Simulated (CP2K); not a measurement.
# C2HF2Si (SMILES [C]#C[SiH](F)F): PM6

Aim: the energy change on altering one bond length of C2HF2Si at PM6, from 2 runs. 

The calculation is run with CP2K 2026.2.

12 further runs of the same task are left out: 8 that didn't finish, 4 set aside as unsound or not needed. Runs told in other sessions of the task aren't counted.

## Step 1: Starting point

The species is C2HF2Si (6 atoms), meant as a doublet with charge 0. As SMILES, `[C]#C[SiH](F)F`. The coordinates come from a PBE0-D4/def2-TZVP relaxation.

Bond lengths: C1–C2 1.211 Å, C2–Si3 1.812 Å, Si3–F4 1.580 Å, Si3–F5 1.580 Å, Si3–H6 1.468 Å. Angles: C1–C2–Si3 176.8°, C2–Si3–F4 108.8°, C2–Si3–F5 108.8°, F4–Si3–F5 107.9°, C2–Si3–H6 112.5°, F4–Si3–H6 109.4°, F5–Si3–H6 109.4°.

## Step 2: The energy at PM6

Input file molecule.inp:

```
&GLOBAL
    PROJECT_NAME molecule
    RUN_TYPE ENERGY
    PRINT_LEVEL MEDIUM
&END GLOBAL

&FORCE_EVAL
    METHOD QS
    &DFT
        CHARGE 0
        MULTIPLICITY 2
        UNRESTRICTED_KOHN_SHAM T
        &QS
            METHOD PM6
            EPS_DEFAULT 1.0E-10
            &SE
                &COULOMB
                    CUTOFF [angstrom] 50
                    RC_RANGE [angstrom] 0
                &END COULOMB
                &EXCHANGE
                    CUTOFF [angstrom] 50
                    RC_RANGE [angstrom] 0
                &END EXCHANGE
            &END SE
        &END QS
        &POISSON
            PERIODIC NONE
            POISSON_SOLVER ANALYTIC
        &END POISSON
        &SCF
            SCF_GUESS ATOMIC
            EPS_SCF 1.0E-06
            MAX_SCF 80
            ADDED_MOS 2
            &DIAGONALIZATION
                ALGORITHM STANDARD
            &END DIAGONALIZATION
            &MIXING
                METHOD DIRECT_P_MIXING
                ALPHA 0.4
            &END MIXING
        &END SCF
        &PRINT
            &MOMENTS
                PERIODIC F
                REFERENCE COM
                MAX_MOMENT 1
            &END MOMENTS
            &MO ON
                ENERGIES T
                OCCUPATION_NUMBERS T
                NDIGITS 6
                &EACH
                    QS_SCF 0
                &END EACH
                ADD_LAST NUMERIC
            &END MO
            &HIRSHFELD OFF
            &END HIRSHFELD
        &END PRINT
    &END DFT
    &SUBSYS
        &CELL
            ABC [angstrom] 14.4 15.5 14.2
            PERIODIC NONE
        &END CELL
        &COORD
            C      0.858400    -2.085100     1.052200
            C      0.445300    -1.082600     0.512900
            Si    -0.183000     0.459200    -0.201300
            F     -1.479900     0.138200    -1.044000
            F      0.904100     1.043400    -1.187100
            H     -0.502800     1.463000     0.821300
        &END COORD
        &TOPOLOGY
            &CENTER_COORDINATES
            &END CENTER_COORDINATES
        &END TOPOLOGY
    &END SUBSYS
&END FORCE_EVAL
```

On the command line:

```bash
$ OMP_NUM_THREADS=1 cp2k.psmp -i molecule.inp -o molecule.out
```

The log of the run:

```text
CP2K| version string:                                       CP2K version 2026.2
[...]
 GLOBAL| Method name                                                        CP2K
[...]
 GLOBAL| Run type                                                         ENERGY
[...]
                             - Atoms:                                          6
[...]
                             - Spherical basis functions:                     26
[...]
 Number of electrons:                                                         14
[...]
     1 P_Mix/Diag. 0.40E+00    0.0     0.41928669       -41.9621977906 -4.20E+01
[...]
    26 DIIS/Diag.  0.27E-06    0.0     0.00000074       -46.7894122245 -1.06E-11
  *** SCF run converged in    26 steps ***
  Core-core repulsion energy [eV]:                           1503.76984707492670
  Core Hamiltonian energy [eV]:                             -2124.37548306269036
  Two-electron integral energy [eV]:                        -1305.19804095201062
  Electronic energy [eV]:                                   -2776.97450353869590
  Total energy [eV]:                                        -1273.20465646376920
  Atomic reference energy [eV]:                              1269.81242286721999
  Heat of formation [kcal/mol]:                               -78.22677130808694
[...]
 SE_DIPOLE| Moment [Debye]         -0.14527925       0.14263143      -1.50924763
 SE_DIPOLE| Derivative [a.u.]       0.00000000       0.00000000       0.00000000
 ENERGY| Total FORCE_EVAL ( QS ) energy [hartree]            -46.789412224509263
[...]
```

It took 1.1 s on 1 thread of Intel Xeon Platinum 8259CL at 2.50GHz (Skylake/Cascade Lake), shared host; peak memory 0.19 GiB.

## Step 3: The distorted shape at the same level

Input file gas.inp:

```
&GLOBAL
 PROJECT_NAME gas
 RUN_TYPE ENERGY
 PRINT_LEVEL MEDIUM
&END GLOBAL
&FORCE_EVAL
 METHOD Quickstep
 &DFT
  CHARGE 0
  MULTIPLICITY 2
  SPIN_POLARIZED T
  ! Quickstep
  &QS
   METHOD PM6
   EPS_DEFAULT 1.0E-10
   &SE
    &COULOMB
     CUTOFF [angstrom] 50
     RC_RANGE [angstrom] 0
    &END COULOMB
    &EXCHANGE
     CUTOFF [angstrom] 50
     RC_RANGE [angstrom] 0
    &END EXCHANGE
   &END SE
  &END QS
  &POISSON
   PERIODIC NONE
   POISSON_SOLVER ANALYTIC
  &END POISSON
  &SCF
   SCF_GUESS ATOMIC
   EPS_SCF 1.0E-06
   MAX_SCF 80
   ADDED_MOS 2
   &DIAGONALIZATION
    ALGORITHM STANDARD
   &END DIAGONALIZATION
   &MIXING
    METHOD DIRECT_P_MIXING
    ALPHA 0.4
   &END MIXING
  &END SCF
  &PRINT
   &MOMENTS
    PERIODIC F
    REFERENCE COM
    MAX_MOMENT 1
   &END MOMENTS
   &MO ON
    ENERGIES T
    OCCUPATION_NUMBERS T
    NDIGITS 6
    &EACH
     QS_SCF 0
    &END EACH
    ADD_LAST NUMERIC
   &END MO
   &HIRSHFELD OFF
   &END HIRSHFELD
  &END PRINT
 &END DFT
 ! structure
 &SUBSYS
  &CELL
   ABC [angstrom] 15.9 15.5 15.1
   PERIODIC NONE
  &END CELL
  &COORD
   C      2.414665    -1.699904     2.063430
   C      2.001565    -0.697404     1.524130
   Si     1.373265     0.844396     0.809930
   F     -1.479900     0.138200    -1.044000
   F      2.460365     1.428596    -0.175870
   H      1.053465     1.848196     1.832530
  &END COORD
  &TOPOLOGY
   &CENTER_COORDINATES
   &END CENTER_COORDINATES
  &END TOPOLOGY
 &END SUBSYS
&END FORCE_EVAL
```

On the command line:

```bash
$ OMP_NUM_THREADS=1 cp2k.psmp -i gas.inp > gas.out 2>&1
```

The log of the run:

```text
CP2K| version string:                                       CP2K version 2026.2
[...]
 GLOBAL| Method name                                                        CP2K
[...]
 GLOBAL| Run type                                                         ENERGY
[...]
                             - Atoms:                                          6
[...]
                             - Spherical basis functions:                     26
[...]
 Number of electrons:                                                         14
[...]
     1 P_Mix/Diag. 0.40E+00    0.0     0.41637337       -42.2280424597 -4.22E+01
[...]
    36 DIIS/Diag.  0.22E-06    0.0     0.00000079       -46.5581883932 -2.84E-12
  *** SCF run converged in    36 steps ***
  Core-core repulsion energy [eV]:                           1259.54941514667371
  Core Hamiltonian energy [eV]:                             -2152.52361740039532
  Two-electron integral energy [eV]:                         -747.87706755956924
  Electronic energy [eV]:                                   -2526.46215118018017
  Total energy [eV]:                                        -1266.91273603350646
  Atomic reference energy [eV]:                              1269.81242286721999
  Heat of formation [kcal/mol]:                                66.86837222435130
[...]
 SE_DIPOLE| Moment [Debye]         -9.22035973      -1.34659489      -7.81136015
 SE_DIPOLE| Derivative [a.u.]       0.00000000       0.00000000       0.00000000
 ENERGY| Total FORCE_EVAL ( QS ) energy [hartree]            -46.558188393210187
[...]
```

It took 1.1 s on 1 thread of Intel Xeon Platinum 8259CL at 2.50GHz (Skylake/Cascade Lake), shared host; peak memory 0.19 GiB.

## Step 4: What came out

Level: PM6.

| quantity | value |
| --- | --- |
| first shape: total energy | -46.78941 Eh |
| first shape: dipole moment | 1.52 D |
| first shape: HOMO energy (highest over α and β) | -11.40 eV |
| first shape: LUMO energy (lowest over α and β) | -1.66 eV |
| first shape: heat of formation | -78.2 kcal/mol |
| distorted shape: total energy | -46.55819 Eh |
| distorted shape: dipole moment | 12.16 D |
| distorted shape: HOMO energy (highest over α and β) | -8.03 eV |
| distorted shape: LUMO energy (lowest over α and β) | -3.27 eV |
| distorted shape: heat of formation | 66.9 kcal/mol |
| energy change with the Si3–F4 bond stretched from 1.580 to 3.475 Å | 6.292 eV |

What this shows: With the Si3–F4 bond stretched from 1.580 to 3.475 Å the energy rises by 6.29 eV (145 kcal/mol). The first shape isn't relaxed at this level, so the change isn't measured from a minimum.
